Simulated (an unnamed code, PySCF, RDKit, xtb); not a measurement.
# BGeNH5ClO: a search for the lowest isomer, part 2 of 2

Only the formula BGeNH5ClO is given. Aim: find the structure of lowest free energy at 298.15 K, then its properties.

xtb, the unnamed code and PySCF; isolated molecules. Earlier steps stand in the parts before.

**11. c186a at MP2/def2-TZVPP**

input.yaml

```yaml
crystal:
  periodic: [false, false, false]
  atoms:
    - {symbol: B, position_ang: [-0.347183, 0.416519, 0.539345]}
    - {symbol: Cl, position_ang: [0.693474, 1.020517, -0.816124]}
    - {symbol: Ge, position_ang: [-2.367255, -0.189523, -1.339198]}
    - {symbol: N, position_ang: [0.173335, 0.469612, 1.838482]}
    - {symbol: O, position_ang: [-1.585163, -0.066279, 0.279281]}
    - {symbol: H, position_ang: [-0.363603, 0.145796, 2.633304]}
    - {symbol: H, position_ang: [1.093670, 0.825616, 2.054421]}
    - {symbol: H, position_ang: [-3.735061, -0.798326, -1.017401]}
    - {symbol: H, position_ang: [-1.529650, -1.117520, -2.225120]}
    - {symbol: H, position_ang: [-2.499887, 1.216118, -1.934315]}
basis:
  gaussian:
    orbitals: def2-TZVPP
magnetization:
  spin_polarized: false
correlation:
  method: mp2
  frozen_orbitals: {Ge: 9, "N": 1, O: 1, Cl: 5, H: 0, B: 1}
```

Run with:

```console
$ dft run input.yaml --threads 2 --pin off --max-ram 4350MiB --events-out events.jsonl --progress --plain --runs-dir runs
```

What it wrote, shortened:

```text
Warning: RAYON_NUM_THREADS=2 ignored (pool sized by the plan → 2); use --threads N
Functional definition: HF
  name "HF"
[...]
1539 factors; integrals over basis functions are off by at most 1.1e-3 eV
[...]
mean field -73253.73484518 eV, -2692.0251023956 hartree, gradient 2.7e-6 eV, S^2 0.000000; 0 other end points of the search recorded, 0 dependent functions left out
17 core orbitals not correlated: weight in the atoms' cores, before any rotation towards them, 1.000 or more for the frozen orbitals, at most 0.000 for the correlated occupied ones
reference -73253.73484518 eV, -2692.0251023956 hartree; 20, 20 occupied and 216, 216 virtual orbitals, 1539 factors
second order -27.01669496 eV of doubles, -0.00000000 eV of singles
Total energy: -73280.75154014 eV, -2693.0179476228 hartree
```

It took 15 s on 2 threads of Intel Xeon Platinum 8259CL at 2.50GHz (Skylake/Cascade Lake), shared host; peak memory 0.67 GiB.

**12. c501a at CCSD(T)/def2-SVP**

input.yaml

```yaml
crystal:
  periodic: [false, false, false]
  atoms:
    - {symbol: B, position_ang: [-0.145314, -0.680615, -1.702382]}
    - {symbol: Cl, position_ang: [-1.301105, 0.687520, -1.472487]}
    - {symbol: Ge, position_ang: [-1.532518, -2.079024, 0.452872]}
    - {symbol: "N", position_ang: [-0.275150, -1.812447, -0.881424]}
    - {symbol: O, position_ang: [0.820330, -0.591732, -2.656404]}
    - {symbol: H, position_ang: [0.790753, 0.240041, -3.143260]}
    - {symbol: H, position_ang: [0.394175, -2.561432, -1.041571]}
    - {symbol: H, position_ang: [-2.945377, -2.046174, -0.141260]}
    - {symbol: H, position_ang: [-1.381501, -1.008628, 1.539927]}
    - {symbol: H, position_ang: [-1.217724, -3.471079, 1.019108]}
basis:
  gaussian: {orbitals: def2-SVP}
correlation: {method: ccsd_t, frozen_orbitals: {Ge: 9, "N": 1, O: 1, Cl: 5, H: 0, B: 1}}
```

Run with:

```console
$ dft run input.yaml --threads 2 --pin off --max-ram 4350MiB --events-out events.jsonl --progress --plain --runs-dir runs
```

What it wrote, shortened:

```text
Warning: RAYON_NUM_THREADS=2 ignored (pool sized by the plan → 2); use --threads N
Functional definition: HF
  name "HF"
[...]
1144 factors; integrals over basis functions are off by at most 1.4e-3 eV
[...]
mean field -73236.91596601 eV, -2691.4070199861 hartree, gradient 1.4e-6 eV, S^2 0.000000; 0 other end points of the search recorded, 0 dependent functions left out
17 core orbitals not correlated: weight in the atoms' cores, before any rotation towards them, 1.000 or more for the frozen orbitals, at most 0.000 for the correlated occupied ones
reference -73236.91596601 eV, -2691.4070199861 hartree; 20, 20 occupied and 80, 80 virtual orbitals, 1144 factors
second order -21.83244354 eV of doubles, -0.00000000 eV of singles
cycle   1  -22.11265646 eV  change   -2.8e-1 eV  update   1.1e-1
[...]
cycle   8  -22.79854362 eV  change   -4.7e-7 eV  update   3.7e-5
perturbative correction -0.59997170 eV, -0.0220485533 hartree
Total energy: -73260.31448133 eV, -2692.2668995642 hartree
```

Run time: 23 s. Hardware: 2 threads of Intel Xeon Platinum 8259CL at 2.50GHz (Skylake/Cascade Lake), shared host; peak memory 0.62 GiB.

**13. Free energies and the winner**

Energies in kcal/mol from c186a; G adds the thermal terms to the CCSD(T)/def2-SVP + MP2/def2-TZVPP - MP2/def2-SVP energy. The columns left of the relaxed level are at the tight-binding geometries.

| label | SMILES | spin | GFN2-xTB | HF/STO-3G | r2SCAN-D4/def2-SVP | r2SCAN-D4/def2-SVP, relaxed | HF/def2-SVP | MP2/def2-SVP | CCSD(T)/def2-SVP + MP2/def2-TZVPP - MP2/def2-SVP | G | share at equilibrium | T1 |
| --- | --- | --- | --- | --- | --- | --- | --- | --- | --- | --- | --- | --- |
| c186a | NB(Cl)[O][GeH3] | singlet | 0.0 | 0.0 | 0.0 | 0.0 | 0.0 | 0.0 | 0.0 | 0.0 | 99.6 % | 0.012 |
| c121a | NB[O][GeH2][Cl] | singlet | -8.8 | 2.8 | 7.7 | 5.7 | 4.8 | 6.2 | 2.9 | 3.3 | 0.4 % | 0.012 |
| c501b | OB(Cl)[NH][GeH3] | singlet | 9.4 | 2.1 | 5.8 | 5.6 | 6.0 | 5.3 | 5.2 | 5.1 | < 0.1 % | 0.011 |
| c501a | OB(Cl)[NH][GeH3] | singlet | 7.9 | 4.3 | 6.9 | 5.5 | 6.6 | 5.2 | 5.4 | 5.5 | < 0.1 % | 0.011 |

Lowest found: c186a, `NB(Cl)[O][GeH3]`, a singlet of point group Cs. Bond lengths: B1–Cl2 1.812 Å, B1–N4 1.401 Å, B1–O5 1.354 Å, Ge3–O5 1.802 Å, N4–H6 1.012 Å, N4–H7 1.010 Å, Ge3–H8 1.531 Å, Ge3–H9 1.532 Å, Ge3–H10 1.532 Å. Some angles: Cl2–B1–N4 117.9°, Cl2–B1–O5 120.0°, N4–B1–O5 122.1°, B1–O5–Ge3 126.4°, B1–N4–H6 121.3°, B1–N4–H7 123.4°, O5–Ge3–H8 103.1°, O5–Ge3–H9 108.9°, O5–Ge3–H10 108.9°, H6–N4–H7 115.3°.

```xyz
10

B    -0.3472    0.4165    0.5393
Cl    0.6935    1.0205   -0.8161
Ge   -2.3673   -0.1895   -1.3392
N     0.1733    0.4696    1.8385
O    -1.5852   -0.0663    0.2793
H    -0.3636    0.1458    2.6333
H     1.0937    0.8256    2.0544
H    -3.7351   -0.7983   -1.0174
H    -1.5296   -1.1175   -2.2251
H    -2.4999    1.2161   -1.9343
```

**14. Density, orbitals and dipole (PBE0/def2-TZVPD)**

input.yaml

```yaml
crystal:
  periodic: [false, false, false]
  atoms:
    - symbol: B
      position_ang: [-0.347183, 0.416519, 0.539345]
    - symbol: Cl
      position_ang: [0.693474, 1.020517, -0.816124]
    - symbol: Ge
      position_ang: [-2.367255, -0.189523, -1.339198]
    - symbol: N
      position_ang: [0.173335, 0.469612, 1.838482]
    - symbol: O
      position_ang: [-1.585163, -0.066279, 0.279281]
    - symbol: H
      position_ang: [-0.363603, 0.145796, 2.633304]
    - symbol: H
      position_ang: [1.093670, 0.825616, 2.054421]
    - symbol: H
      position_ang: [-3.735061, -0.798326, -1.017401]
    - symbol: H
      position_ang: [-1.529650, -1.117520, -2.225120]
    - symbol: H
      position_ang: [-2.499887, 1.216118, -1.934315]
basis:
  gaussian: {orbitals: def2-TZVPD}
hamiltonian: {xc: pbe0}
output: {forces: true, orbitals: {seedname: orbitals}}
```

Run with:

```console
$ dft run input.yaml --threads 2 --pin off --max-ram 4350MiB --events-out events.jsonl --progress --plain --runs-dir runs
```

What it wrote, shortened:

```text
Warning: RAYON_NUM_THREADS=2 ignored (pool sized by the plan → 2); use --threads N
Functional definition: PBE0
  name "PBE0"
[...]
1517 factors; their error is unknown
[...]
mean field -73326.04818385 eV, -2694.6825685758 hartree, gradient 6.2e-5 eV, S^2 0.000000; 0 other end points of the search recorded, 0 dependent functions left out
[...]
reference -73326.04823105 eV, -2694.6825703106 hartree; 37, 37 occupied and 222, 222 virtual orbitals, 1517 factors
[...]
Atom 5 at    -0.363603     0.145796     2.633304 Å, force     0.188180     0.110604    -0.255166 eV/Å
Atom 6 at     1.093670     0.825616     2.054421 Å, force    -0.302862    -0.116172    -0.078063 eV/Å
Atom 7 at    -3.735061    -0.798326    -1.017401 Å, force    -0.026028    -0.012234     0.011237 eV/Å
Atom 8 at    -1.529650    -1.117520    -2.225120 Å, force     0.020959    -0.008161    -0.006088 eV/Å
Atom 9 at    -2.499887     1.216118    -1.934315 Å, force     0.008534     0.021588    -0.002208 eV/Å
Dipole moment:    -0.146805    -0.086187     0.196942 e Å
```

It took 16 s on 2 threads of Intel Xeon Platinum 8259CL at 2.50GHz (Skylake/Cascade Lake), shared host; peak memory 0.91 GiB.

**15. Frequencies after a tight-binding relaxation (GFN2-xTB)**

start.xyz

```xyz
10
c186a
B     -0.347183     0.416519     0.539345
Cl     0.693474     1.020517    -0.816124
Ge    -2.367255    -0.189523    -1.339198
N      0.173335     0.469612     1.838482
O     -1.585163    -0.066279     0.279281
H     -0.363603     0.145796     2.633304
H      1.093670     0.825616     2.054421
H     -3.735061    -0.798326    -1.017401
H     -1.529650    -1.117520    -2.225120
H     -2.499887     1.216118    -1.934315
```

Run with:

```console
$ xtb start.xyz --gfn 2 --ohess tight
```

What it wrote, shortened:

```text
[...]
         ::                     SUMMARY                     ::
         :::::::::::::::::::::::::::::::::::::::::::::::::::::
         :: total energy             -17.380869094964 Eh    ::
         :: gradient norm              0.000245662943 Eh/a0 ::
         :: HOMO-LUMO gap              6.728276380581 eV    ::
         ::.................................................::
         :: SCC energy               -17.487459277391 Eh    ::
         :: -> isotropic ES            0.066752151346 Eh    ::
         :: -> anisotropic ES         -0.003481784886 Eh    ::
         :: -> anisotropic XC         -0.000272161017 Eh    ::
         :: -> dispersion             -0.006146469819 Eh    ::
         :: repulsion energy           0.106590182427 Eh    ::
         :: add. restraining           0.000000000000 Eh    ::
         :: total charge               0.000000000000 e     ::
         :::::::::::::::::::::::::::::::::::::::::::::::::::::
[...]
          | TOTAL ENERGY              -17.380869095001 Eh   |
          | TOTAL ENTHALPY            -17.315112852326 Eh   |
          | TOTAL FREE ENERGY         -17.356179320670 Eh   |
          | GRADIENT NORM               0.000245725255 Eh/α |
[...]
```

**16. Electronic excitations (TD-CAM-B3LYP/def2-SVPD)**

An in-house driver calls PySCF's response routines at TD-CAM-B3LYP/def2-SVPD; it has no typed input.

What it wrote:

```text
coarse grid: 41576 points
cycle   1  E = -2694.6365640084  dE = -1.363e-01  |g| = 8.419e-01  |ddm| = 4.240e+00
cycle   2  E = -2694.5410500072  dE =  9.551e-02  |g| = 1.141e+00  |ddm| = 2.242e+00
cycle   3  E = -2694.7619214017  dE = -2.209e-01  |g| = 1.250e-01  |ddm| = 1.339e+00
cycle   4  E = -2694.7647693012  dE = -2.848e-03  |g| = 3.888e-02  |ddm| = 2.170e-01
cycle   5  E = -2694.7650301601  dE = -2.609e-04  |g| = 8.538e-03  |ddm| = 4.286e-02
cycle   6  E = -2694.7650467745  dE = -1.661e-05  |g| = 2.455e-03  |ddm| = 1.516e-02
cycle   7  E = -2694.7650481376  dE = -1.363e-06  |g| = 7.256e-04  |ddm| = 3.761e-03
final grid: 85056 points
cycle   8  E = -2694.7650560899  dE = -3.064e-08  |g| = 7.240e-04  |ddm| = 2.755e-03
cycle   9  E = -2694.7650560660  dE =  2.394e-08  |g| = 8.059e-04  |ddm| = 1.346e-03
cycle  10  E = -2694.7650561911  dE = -1.251e-07  |g| = 4.243e-05  |ddm| = 6.985e-04
cycle  11  E = -2694.7650561915  dE = -3.647e-10  |g| = 1.045e-05  |ddm| = 7.036e-05
converged SCF energy = -2694.7650561915

Static polarisability (au): isotropic 69.149, principal 57.242 71.022 79.184

Singlet excitations
state   eV       nm        f      main configurations
  1   6.8948    179.8   0.01243   H->L 0.87
  2   7.5932    163.3   0.00867   H->L+1 0.28, H-2->L 0.23, H->L+2 0.22
  3   7.8462    158.0   0.01412   H-3->L 0.47, H-1->L 0.27, H-3->L+1 0.10
  4   8.0274    154.5   0.02086   H->L+1 0.46, H-2->L 0.16, H->L+2 0.16
  5   8.0473    154.1   0.04448   H-1->L 0.63, H-3->L 0.16
  6   8.1799    151.6   0.02157   H-2->L 0.46, H->L+2 0.26
  7   8.3483    148.5   0.29916   H->L+3 0.57, H->L+7 0.26
  8   8.4482    146.8   0.04182   H-2->L+1 0.45, H->L+6 0.16, H->L+5 0.09

Triplet excitations (Tamm-Dancoff, eV): 6.6485 7.0568 7.2463
```

The roots found:

| excited state | energy (eV) | strength |
| --- | --- | --- |
| 1 | 6.895 | 0.0124 |
| 2 | 7.593 | 0.0087 |
| 3 | 7.846 | 0.0141 |
| 4 | 8.027 | 0.0209 |
| 5 | 8.047 | 0.0445 |
| 6 | 8.180 | 0.0216 |
| 7 | 8.348 | 0.2992 |
| 8 | 8.448 | 0.0418 |

**17. NMR shieldings (GIAO PBE0/pcSseg-1)**

An in-house driver calls PySCF's response routines at GIAO PBE0/pcSseg-1; it has no typed input.

What it wrote:

```text
coarse grid: 41576 points
cycle   1  E = -2694.2007551911  dE = -1.955e-01  |g| = 1.138e+00  |ddm| = 2.875e+00
cycle   2  E = -2693.9673101603  dE =  2.334e-01  |g| = 1.572e+00  |ddm| = 1.489e+00
cycle   3  E = -2694.3324659304  dE = -3.652e-01  |g| = 2.913e-01  |ddm| = 1.095e+00
cycle   4  E = -2694.3472067716  dE = -1.474e-02  |g| = 7.159e-02  |ddm| = 2.081e-01
cycle   5  E = -2694.3478465034  dE = -6.397e-04  |g| = 1.637e-02  |ddm| = 4.795e-02
cycle   6  E = -2694.3479029975  dE = -5.649e-05  |g| = 4.853e-03  |ddm| = 1.421e-02
cycle   7  E = -2694.3479068119  dE = -3.814e-06  |g| = 9.809e-04  |ddm| = 3.201e-03
final grid: 85056 points
cycle   8  E = -2694.3479427166  dE = -4.079e-08  |g| = 1.012e-03  |ddm| = 1.742e-03
cycle   9  E = -2694.3479426679  dE =  4.865e-08  |g| = 1.173e-03  |ddm| = 1.483e-03
cycle  10  E = -2694.3479428793  dE = -2.114e-07  |g| = 1.787e-04  |ddm| = 7.569e-04
cycle  11  E = -2694.3479428853  dE = -5.987e-09  |g| = 2.926e-05  |ddm| = 1.302e-04
cycle  12  E = -2694.3479428854  dE = -1.237e-10  |g| = 5.714e-06  |ddm| = 1.997e-05
converged SCF energy = -2694.3479428854

GIAO shielding tensors (ppm)
atom      isotropic    diamagn.    paramagn.     s11        s22        s33       span
  0 B       75.379     195.245    -119.866     51.426     82.800     91.912     40.486
  1 Cl     876.272    1150.920    -274.648    753.476    859.947   1015.391    261.915
  2 Ge    1416.932    2754.786   -1337.853   1318.662   1323.066   1609.068    290.406
  3 N      190.457     318.059    -127.602    132.667    192.297    246.407    113.741
  4 O      235.708     400.031    -164.323    117.140    282.854    307.130    189.991
  5 H       28.546      30.131      -1.586     22.375     25.251     38.011     15.636
  6 H       28.553      30.867      -2.314     22.218     26.673     36.768     14.550
  7 H       26.357      26.895      -0.537     19.818     21.954     37.300     17.481
  8 H       26.099      27.995      -1.896     19.560     22.867     35.870     16.310
  9 H       26.098      27.410      -1.312     19.557     22.871     35.865     16.308
```

Isotropic shieldings, averaged over atoms that the bond graph makes equivalent (absolute, not shifts):

| atoms | shielding (ppm) |
| --- | --- |
| B1 | 75.4 |
| Cl2 | 876.3 |
| Ge3 | 1416.9 |
| N4 | 190.5 |
| O5 | 235.7 |
| H6, H7 | 28.55 |
| H8, H9, H10 | 26.18 |

**18. The cation at the same geometry (PBE0/def2-TZVPD)**

input.yaml

```yaml
crystal:
  periodic: [false, false, false]
  atoms:
    - {symbol: B, position_ang: [-0.347183, 0.416519, 0.539345]}
    - {symbol: Cl, position_ang: [0.693474, 1.020517, -0.816124]}
    - {symbol: Ge, position_ang: [-2.367255, -0.189523, -1.339198]}
    - {symbol: "N", position_ang: [0.173335, 0.469612, 1.838482]}
    - {symbol: O, position_ang: [-1.585163, -0.066279, 0.279281]}
    - {symbol: H, position_ang: [-0.363603, 0.145796, 2.633304]}
    - {symbol: H, position_ang: [1.093670, 0.825616, 2.054421]}
    - {symbol: H, position_ang: [-3.735061, -0.798326, -1.017401]}
    - {symbol: H, position_ang: [-1.529650, -1.117520, -2.225120]}
    - {symbol: H, position_ang: [-2.499887, 1.216118, -1.934315]}
basis:
  gaussian:
    orbitals: def2-TZVPD
hamiltonian:
  xc: {name: PBE0}
total_charge: 1
magnetization:
  spin_polarized: true
  initial_magnetization: 1
```

Run with:

```console
$ dft run input.yaml --threads 2 --pin off --max-ram 4350MiB --events-out events.jsonl --progress --plain --runs-dir runs
```

What it wrote, shortened:

```text
Warning: RAYON_NUM_THREADS=2 ignored (pool sized by the plan → 2); use --threads N
Functional definition: PBE0
  name "PBE0"
[...]
1517 factors; their error is unknown
[...]
mean field -73316.09033857 eV, -2694.3166245116 hartree, gradient 1.9e-5 eV, S^2 0.764403; 7 other end points of the search recorded, 0 dependent functions left out
reference -73316.09038493 eV, -2694.3166262151 hartree; 37, 36 occupied and 222, 223 virtual orbitals, 1517 factors
Total energy: -73316.09038493 eV, -2694.3166262151 hartree
```

Wall time 53 s (2 threads of Intel Xeon Platinum 8259CL at 2.50GHz (Skylake/Cascade Lake), shared host); peak memory 1.2 GiB.

Difference from the parent: 9.96 eV.

**19. The anion at the same geometry (PBE0/def2-TZVPD)**

Changes to input.yaml since step 18:

```diff
@@ -1 +1,4 @@
+basis:
+  gaussian:
+    orbitals: def2-TZVPD
 crystal:
@@ -13,8 +16,3 @@
     - {symbol: H, position_ang: [-2.499887, 1.216118, -1.934315]}
-basis:
-  gaussian:
-    orbitals: def2-TZVPD
-hamiltonian:
-  xc: {name: PBE0}
-total_charge: 1
+total_charge: -1
 magnetization:
@@ -22 +20,5 @@
   initial_magnetization: 1
+hamiltonian:
+  xc: pbe0
+scf:
+  lower_state_search: off
```

Run with:

```console
$ dft run input.yaml --threads 2 --pin off --max-ram 4350MiB --events-out events.jsonl --progress --plain --runs-dir runs
```

What it wrote, shortened:

```text
Warning: RAYON_NUM_THREADS=2 ignored (pool sized by the plan → 2); use --threads N
Functional definition: PBE0
  name "PBE0"
[...]
1517 factors; their error is unknown
[...]
a density is far from that of the atoms, so the factors are made again for it
1765 factors; integrals over basis functions are off by at most 1.1e-3 eV
mean field -73325.34714467 eV, -2694.6568058613 hartree, gradient 2.7e-6 eV, S^2 0.750291; 0 other end points of the search recorded, 0 dependent functions left out
reference -73325.34718820 eV, -2694.6568074611 hartree; 38, 37 occupied and 221, 222 virtual orbitals, 1765 factors
Total energy: -73325.34718820 eV, -2694.6568074611 hartree
Checks for a lower state left out: stability, starts, cluster_reference, orbital_swaps, neighbouring_geometries, increment
```

Run time: 38 s. Hardware: 2 threads of Intel Xeon Platinum 8259CL at 2.50GHz (Skylake/Cascade Lake), shared host; peak memory 1 GiB.

Parent less the species with the added electron: -0.70 eV. The extra electron isn't bound at this geometry, so the number measures the basis, not the molecule.

**20. The triplet at the same geometry (PBE0/def2-TZVPD)**

Changes to input.yaml since step 19:

```diff
@@ -1,4 +1 @@
-basis:
-  gaussian:
-    orbitals: def2-TZVPD
 crystal:
@@ -9,3 +6,3 @@
     - {symbol: Ge, position_ang: [-2.367255, -0.189523, -1.339198]}
-    - {symbol: "N", position_ang: [0.173335, 0.469612, 1.838482]}
+    - {symbol: N, position_ang: [0.173335, 0.469612, 1.838482]}
     - {symbol: O, position_ang: [-1.585163, -0.066279, 0.279281]}
@@ -16,9 +13,9 @@
     - {symbol: H, position_ang: [-2.499887, 1.216118, -1.934315]}
-total_charge: -1
+basis:
+  gaussian:
+    orbitals: def2-TZVPD
 magnetization:
   spin_polarized: true
-  initial_magnetization: 1
+  initial_magnetization: 2
 hamiltonian:
-  xc: pbe0
-scf:
-  lower_state_search: off
+  xc: {name: PBE0}
```

Run with:

```console
$ dft run input.yaml --threads 2 --pin off --max-ram 4350MiB --events-out events.jsonl --progress --plain --runs-dir runs
```

What it wrote, shortened:

```text
Warning: RAYON_NUM_THREADS=2 ignored (pool sized by the plan → 2); use --threads N
Functional definition: PBE0
  name "PBE0"
[...]
1517 factors; their error is unknown
[...]
mean field -73319.67678349 eV, -2694.4484239314 hartree, gradient 2.1e-5 eV, S^2 2.009256; 8 other end points of the search recorded, 0 dependent functions left out
reference -73319.67683298 eV, -2694.4484257501 hartree; 38, 36 occupied and 221, 223 virtual orbitals, 1517 factors
Total energy: -73319.67683298 eV, -2694.4484257501 hartree
```

It took 70 s on 2 threads of Intel Xeon Platinum 8259CL at 2.50GHz (Skylake/Cascade Lake), shared host; peak memory 1.2 GiB.

It lies 6.37 eV above the singlet.

**21. Summary of results**

This closing draws on all 2 parts.

| quantity | value |
| --- | --- |
| lowest structure found | NB(Cl)[O][GeH3], singlet, Cs |
| next finalist | NB[O][GeH2][Cl], singlet, 3.3 kcal/mol higher in G |
| share at equilibrium, among the finalists | 99.6 % |
| funnel | 157 starts, 131 minima at GFN2-xTB, 19 screening runs, 1 rescued, 6 relaxed, 4 ranked |
| harmonic wavenumbers, lowest and highest (r2SCAN-D4/def2-SVP) | 81 and 3741 cm⁻¹ |
| rotational constants, same geometry | 0.1475, 0.04426, 0.0345 cm⁻¹ |
| dipole moment (PBE0/def2-TZVPD) | 1.25 D |
| HOMO energy (PBE0/def2-TZVPD) | -7.94 eV |
| LUMO energy (PBE0/def2-TZVPD) | -0.26 eV |
| HOMO–LUMO gap (PBE0/def2-TZVPD) | 7.68 eV |
| lowest excitation (TD-CAM-B3LYP/def2-SVPD) | 6.89 eV (f = 0.012) |
| strongest of the states computed, same level | 8.35 eV (f = 0.299) |
| lowest triplet excitation, same level, Tamm-Dancoff | 6.65 eV |
| vertical ionisation energy | 9.96 eV |
| vertical electron affinity | -0.70 eV (unbound: the value depends on the basis) |
| vertical triplet less singlet | +6.37 eV |

The lowest structure found is `NB(Cl)[O][GeH3]`. The margin of 3.3 kcal/mol over the next finalist is beyond the usual error of the last level; it says nothing of structures that weren't ranked. HF/STO-3G, r2SCAN-D4/def2-SVP, r2SCAN-D4/def2-SVP, relaxed, HF/def2-SVP and MP2/def2-SVP already put its bonding pattern lowest among the structures in one piece; GFN2-xTB favours the singlet [Cl][GeH].[NH2][BH][OH] ‡ (c160a, not a finalist). 8 minima inside the window were never screened. Lowest found is not proven lowest: the search is finite, and each finalist counts with one conformer. Patterns outside the rules of the enumeration were met only by chance.

‡ marks the bonded skeleton alone, with all bonds drawn single: no Lewis structure was assigned that passes a check against the bond lengths.
